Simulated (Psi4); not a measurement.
# CAM-B3LYP/cc-pVDZ (sweep point 5) run of CH5BeN (BeMe(NH2))

Aim: the vertical electron affinity of CH5BeN (BeMe(NH2)) at CAM-B3LYP/cc-pVDZ (sweep point 5), from 2 runs. 

The results are computed with Psi4 1.11.

## Step 1: Starting point

CH5BeN: 8 atoms, total charge 0, spin state singlet. As SMILES, `[CH3][Be][NH2]`. Geometry: a GFN2-xTB relaxation, a rough one for these elements and not checked as a minimum.

Bond lengths: Be1–C2 1.728 Å, Be1–N6 1.510 Å, C2–H3 1.089 Å, C2–H4 1.089 Å, C2–H5 1.089 Å, N6–H7 1.007 Å, N6–H8 1.007 Å. Angles: C2–Be1–N6 179.0°, Be1–C2–H3 114.0°, Be1–C2–H4 114.1°, Be1–C2–H5 113.3°, Be1–N6–H7 127.2°, Be1–N6–H8 127.3°, H3–C2–H4 104.9°, H3–C2–H5 104.9°, H4–C2–H5 104.7°, H7–N6–H8 105.5°.

## Step 2: A single-point energy at CAM-B3LYP/cc-pVDZ (sweep point 5)

Contents of input.in:

```
memory 1.6 GB

molecule mol {
  0 1
  Be     0.010610    -0.009070    -0.310080
  C     -0.001530    -0.017480     1.418010
  H      0.076390     0.971210     1.866650
  H      0.807740    -0.592530     1.864870
  H     -0.910090    -0.444960     1.840100
  N      0.006290     0.020430    -1.820140
  H      0.806980     0.031590    -2.431050
  H     -0.796400     0.040810    -2.428360
  symmetry c1
}

set {
  basis                cc-pVDZ
  puream               true
  scf_type             pk
  dft_radial_points    99
  dft_spherical_points 590
}

e, wfn = energy('cam-b3lyp', return_wfn=True)
```

On the command line:

```
psi4 input.in input.out -n 1
```

input.out:

```text
[...]
  Running in c1 symmetry.
[...]
  Nuclear repulsion =   51.148315421945938
[...]
  Multiplicity = 1
[...]
  Nalpha       = 11
  Nbeta        = 11
[...]
    Number of basis functions: 67
[...]
   @RKS iter   1:  -110.16244043456808   -5.02978e-01   1.42275e-02 DIIS/ADIIS
[...]
   @RKS iter   8:  -110.58929799421036   -1.11731e-08   3.20139e-07 DIIS
[...]
    Orbital Energies [Eh]
    ---------------------
    Doubly Occupied:
       1A    -14.358106     2A    -10.207098     3A     -4.058826
       4A     -0.894236     5A     -0.736344     6A     -0.522944
       7A     -0.471954     8A     -0.431622     9A     -0.431345
      10A     -0.353431    11A     -0.310432
[...]
  @RKS Final Energy:  -110.58929799421036
   => Energetics <=
    Nuclear Repulsion Energy =             51.1483154219459379
    One-Electron Energy =                -249.5971618679317601
    Two-Electron Energy =                 100.1083559683711286
    DFT Exchange-Correlation Energy =     -12.2488075165956634
    Empirical Dispersion Energy =           0.0000000000000000
    VV10 Nonlocal Energy =                  0.0000000000000000
    Total Energy =                       -110.5892979942103551
[...]
 Multipole Moments:
 ------------------------------------------------------------------------------------
     Multipole            Electronic (a.u.)      Nuclear  (a.u.)        Total (a.u.)
 ------------------------------------------------------------------------------------
 L = 1.  Multiply by 2.5417464519 to convert [e a0] to [Debye]
 Dipole X            :          0.0419336           -0.0385299            0.0034037
 Dipole Y            :         -0.0109079            0.0142825            0.0033746
 Dipole Z            :         -2.4548622            1.9512852           -0.5035770
 Magnitude           :                                                    0.5035998
[...]
```

It took 9.9 s on 1 thread of AMD EPYC 9R14 (Zen 4), shared host; peak memory 1.1 GiB.

## Step 3: The doublet anion at the same level

Contents of calc.in:

```
memory 1600 mb

molecule mol {
  -1 2
  Be     0.010610    -0.009070    -0.310080
  C     -0.001530    -0.017480     1.418010
  H      0.076390     0.971210     1.866650
  H      0.807740    -0.592530     1.864870
  H     -0.910090    -0.444960     1.840100
  N      0.006290     0.020430    -1.820140
  H      0.806980     0.031590    -2.431050
  H     -0.796400     0.040810    -2.428360
  symmetry c1
}

set {
  basis                cc-pVDZ
  reference            uks
  puream               true
  scf_type             pk
  dft_radial_points    99
  dft_spherical_points 590
  maxiter              150
}

E = energy("cam-b3lyp")
```

On the command line:

```
psi4 -i calc.in -o calc.out -n 1
```

calc.out:

```text
[...]
  Running in c1 symmetry.
[...]
  Nuclear repulsion =   51.148315421945938
[...]
  Multiplicity = 2
[...]
  Nalpha       = 12
  Nbeta        = 11
[...]
    Number of basis functions: 67
[...]
   @UKS iter   1:  -109.95798477168262   -2.98522e-01   1.53032e-02 DIIS/ADIIS
[...]
   @UKS iter  13:  -110.50055625448277   -2.48076e-07   3.18626e-07 DIIS
[...]
   @S^2 Observed:                7.532947378E-01
[...]
    Orbital Energies [Eh]
    ---------------------
    Alpha Occupied:
       1A    -14.150517     2A    -10.011848     3A     -3.799289
       4A     -0.684020     5A     -0.539413     6A     -0.316659
       7A     -0.254403     8A     -0.239256     9A     -0.237150
      10A     -0.141537    11A     -0.099282    12A      0.119771
    Alpha Virtual:
      13A      0.237928    14A      0.283755    15A      0.301684
      16A      0.344807    17A      0.361665    18A      0.369079
      19A      0.369948    20A      0.447773    21A      0.510308
      22A      0.520400    23A      0.573699    24A      0.696004
      25A      0.729355    26A      0.739854    27A      0.759795
[...]
  @UKS Final Energy:  -110.50055625448277
   => Energetics <=
    Nuclear Repulsion Energy =             51.1483154219459379
    One-Electron Energy =                -254.1041517968675123
    Two-Electron Energy =                 104.8070972580669320
    DFT Exchange-Correlation Energy =     -12.3518171376281369
    Empirical Dispersion Energy =           0.0000000000000000
    VV10 Nonlocal Energy =                  0.0000000000000000
    Total Energy =                       -110.5005562544827740
[...]
 Multipole Moments:
 ------------------------------------------------------------------------------------
     Multipole            Electronic (a.u.)      Nuclear  (a.u.)        Total (a.u.)
 ------------------------------------------------------------------------------------
 L = 1.  Multiply by 2.5417464519 to convert [e a0] to [Debye]
 Dipole X            :         -0.1358957           -0.0385299           -0.1744257
 Dipole Y            :         -0.0341486            0.0142825           -0.0198661
 Dipole Z            :         -2.4802982            1.9512852           -0.5290131
 Magnitude           :                                                    0.5573812
[...]
```

Run time: 20 s. Hardware: 1 thread of AMD EPYC 9R14 (Zen 4), shared host; peak memory 1.1 GiB.

## Step 4: Summary of results

Level: CAM-B3LYP/cc-pVDZ (sweep point 5).

| quantity | value |
| --- | --- |
| singlet CH5BeN: total energy | -110.58930 Eh |
| singlet CH5BeN: dipole moment | 1.28 D |
| singlet CH5BeN: HOMO energy | -8.45 eV |
| singlet CH5BeN: LUMO energy | 1.62 eV |
| singlet CH5BeN: HOMO–LUMO gap | 10.06 eV |
| doublet anion: total energy | -110.50056 Eh |
| doublet anion: HOMO energy (highest over α and β) | 3.26 eV |
| doublet anion: LUMO energy (lowest over α and β) | 6.47 eV |
| doublet anion: ⟨S²⟩ | 0.753 |
| vertical electron affinity (to the doublet anion) | -2.415 eV |

In words: The anion lies 2.41 eV (233 kJ/mol) above the neutral: the electron isn't bound at this level, and such a value depends on the basis. Without diffuse functions anions come out too high. The HOMO (doublet anion) lies at positive energy, 3.26 eV; only total energies tell whether the electron is bound.
